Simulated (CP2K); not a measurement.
# SnSiH4ClF (SMILES [F][SnH]([SiH3])[Cl]): GFN1-xTB

What is the vertical ionisation energy of SnSiH4ClF at GFN1-xTB? 

Program for the calculation: CP2K 2026.2.

3 further runs of the same task are left out: 1 that didn't finish, 2 set aside as unsound or not needed. Runs told in other sessions of the task aren't counted.

## Step 1: The system as given

SnSiH4ClF has 8 atoms, charge 0, and is taken as a singlet. As SMILES, `[F][SnH]([SiH3])[Cl]`. The coordinates come from a PBE0-D4/def2-TZVP relaxation.

Bond lengths: F1–Sn2 1.922 Å, Sn2–Si3 2.562 Å, Sn2–Cl4 2.326 Å, Sn2–H5 1.703 Å, Si3–H6 1.483 Å, Si3–H7 1.483 Å, Si3–H8 1.481 Å. Some angles: F1–Sn2–Si3 106.4°, F1–Sn2–Cl4 104.0°, Si3–Sn2–Cl4 108.4°, F1–Sn2–H5 104.3°, Si3–Sn2–H5 125.0°, Cl4–Sn2–H5 106.7°, Sn2–Si3–H6 108.7°, Sn2–Si3–H7 107.9°, Sn2–Si3–H8 107.4°, H6–Si3–H7 110.5°.

## Step 2: A single-point energy at GFN1-xTB

run.inp

```
&GLOBAL
   PROJECT_NAME run
   RUN_TYPE ENERGY
   PRINT_LEVEL MEDIUM
&END

&FORCE_EVAL
   METHOD QS
   &DFT
      &QS
         METHOD XTB
         EPS_DEFAULT 1.0E-10
         &XTB
            GFN_TYPE 1
            CHECK_ATOMIC_CHARGES F
         &END
      &END
      &POISSON
         PERIODIC NONE
         POISSON_SOLVER ANALYTIC
      &END
      &SCF
         SCF_GUESS ATOMIC
         EPS_SCF 1.0E-07
         MAX_SCF 150
         ADDED_MOS 4
         &DIAGONALIZATION
            ALGORITHM STANDARD
         &END
         &MIXING
            METHOD BROYDEN_MIXING
            ALPHA 0.2
            NBUFFER 8
         &END
      &END
      &PRINT
         &MOMENTS
            PERIODIC F
            REFERENCE COM
            MAX_MOMENT 1
         &END
         &MO ON
            ENERGIES T
            OCCUPATION_NUMBERS T
            NDIGITS 6
            &EACH
               QS_SCF 0
            &END
            ADD_LAST NUMERIC
         &END
         &HIRSHFELD OFF
         &END
      &END
   &END
   &SUBSYS
      &CELL
         ABC 20.2 20.1 20.7
         PERIODIC NONE
      &END
      &COORD
         SCALED T
         F    0.39629208   0.55115423   0.51373671
         Sn   0.47912871   0.52809950   0.47386232
         Si   0.54167822   0.45573134   0.55545652
         Cl   0.44880198   0.46179602   0.38662560
         H    0.50745050   0.60114925   0.44267391
         H    0.55678218   0.49645274   0.61337440
         H    0.60370792   0.43263682   0.52435990
         H    0.49824752   0.39885075   0.57199275
      &END
   &END
&END
```

Command:

```console
OMP_NUM_THREADS=1 cp2k.psmp -i run.inp > run.out 2>&1
```

The program printed:

```text
CP2K| version string:                                       CP2K version 2026.2
[...]
 GLOBAL| Method name                                                        CP2K
[...]
 GLOBAL| Run type                                                         ENERGY
[...]
                             - Atoms:                                          8
[...]
                             - Spherical basis functions:                     39
[...]
 Number of electrons:                                                         26
[...]
     1 NoMix/Diag. 0.20E+00    0.0     1.88522896       -15.8408118517 -1.58E+01
[...]
    40 Broy./Diag. 0.20E+00    0.0     0.00000005       -15.9459726544  8.85E-08
  *** SCF run converged in    40 steps ***
[...]
 TB_DIPOLE| Moment [Debye]          4.72451386      -0.86624628       2.11390027
 TB_DIPOLE| Derivative [a.u.]       0.00000000       0.00000000       0.00000000
[...]
 ENERGY| Total FORCE_EVAL ( QS ) energy [hartree]            -15.945972654414762
[...]
```

It took 1.1 s on 1 thread of Intel Xeon Platinum 8488C (Sapphire Rapids), shared host; peak memory 0.19 GiB.

## Step 3: The doublet cation

gas.inp

```
&FORCE_EVAL
   METHOD Quickstep
   &DFT
      CHARGE 1
      MULTIPLICITY 2
      LSD T
      &QS
         METHOD XTB
         EPS_DEFAULT 1.0E-10
         &XTB
            GFN_TYPE 1
            CHECK_ATOMIC_CHARGES F
         &END
      &END
      &POISSON
         PERIODIC NONE
         POISSON_SOLVER ANALYTIC
      &END
      &SCF
         SCF_GUESS ATOMIC
         EPS_SCF 1.0E-07
         MAX_SCF 150
         ADDED_MOS 4
         &DIAGONALIZATION
            ALGORITHM STANDARD
         &END
         &MIXING
            METHOD BROYDEN_MIXING
            ALPHA 0.2
            NBUFFER 8
         &END
      &END
      &PRINT
         &MOMENTS
            PERIODIC F
            REFERENCE COM
            MAX_MOMENT 1
         &END
         &MO ON
            ENERGIES T
            OCCUPATION_NUMBERS T
            NDIGITS 6
            &EACH
               QS_SCF 0
            &END
            ADD_LAST NUMERIC
         &END
         &HIRSHFELD OFF
         &END
      &END
   &END
   &SUBSYS
      &CELL
         ABC [angstrom] 20.2 20.1 20.7
         PERIODIC NONE
      &END
      &COORD
         SCALED T
         F    0.39629208   0.55115423   0.51373671
         Sn   0.47912871   0.52809950   0.47386232
         Si   0.54167822   0.45573134   0.55545652
         Cl   0.44880198   0.46179602   0.38662560
         H    0.50745050   0.60114925   0.44267391
         H    0.55678218   0.49645274   0.61337440
         H    0.60370792   0.43263682   0.52435990
         H    0.49824752   0.39885075   0.57199275
      &END
   &END
&END
&GLOBAL
   PROJECT gas
   RUN_TYPE ENERGY
   PRINT_LEVEL MEDIUM
&END
```

Command:

```console
OMP_NUM_THREADS=1 cp2k.psmp gas.inp > gas.out
```

The program printed:

```text
CP2K| version string:                                       CP2K version 2026.2
[...]
 GLOBAL| Method name                                                        CP2K
[...]
 GLOBAL| Run type                                                         ENERGY
[...]
                             - Atoms:                                          8
[...]
                             - Spherical basis functions:                     39
[...]
 Number of electrons:                                                         13
[...]
     1 NoMix/Diag. 0.20E+00    0.0     0.95822841       -15.2533371488 -1.53E+01
[...]
   132 Broy./Diag. 0.20E+00    0.0     0.00000010       -15.4168975288  3.01E-08
  *** SCF run converged in   132 steps ***
[...]
 TB_DIPOLE| Moment [Debye]          5.96444530      -2.55998180       1.99509099
 TB_DIPOLE| Derivative [a.u.]       0.00000000       0.00000000       0.00000000
[...]
 ENERGY| Total FORCE_EVAL ( QS ) energy [hartree]            -15.416897528800924
[...]
```

Wall time 1.3 s (1 thread of Intel Xeon Platinum 8488C (Sapphire Rapids), shared host); peak memory 0.19 GiB.

## Step 4: What came out

At GFN1-xTB:

| quantity | value |
| --- | --- |
| singlet SnSiH4ClF: total energy | -15.94597 Eh |
| singlet SnSiH4ClF: dipole moment (from atomic charges alone) | 5.25 D |
| singlet SnSiH4ClF: HOMO energy | -11.94 eV |
| singlet SnSiH4ClF: LUMO energy | -7.76 eV |
| singlet SnSiH4ClF: HOMO–LUMO gap | 4.18 eV |
| singlet SnSiH4ClF: dispersion energy | -7.38 kJ/mol |
| doublet cation: total energy | -15.41690 Eh |
| doublet cation: HOMO energy (highest over α and β) | -16.90 eV |
| doublet cation: LUMO energy (lowest over α and β) | -16.90 eV |
| doublet cation: dispersion energy | -7.38 kJ/mol |
| vertical ionisation energy (to the doublet cation) | 14.397 eV |

In words: The vertical ionisation energy comes to 14.40 eV (332 kcal/mol). No empirical shift is applied, and without it xTB methods put this difference several eV too high. The dipole (singlet SnSiH4ClF) comes from point charges on the atoms alone, without atomic dipoles, so it is partial. HOMO and LUMO (doublet cation) coincide because both belong to a partly filled level; that is no closing of a gap.
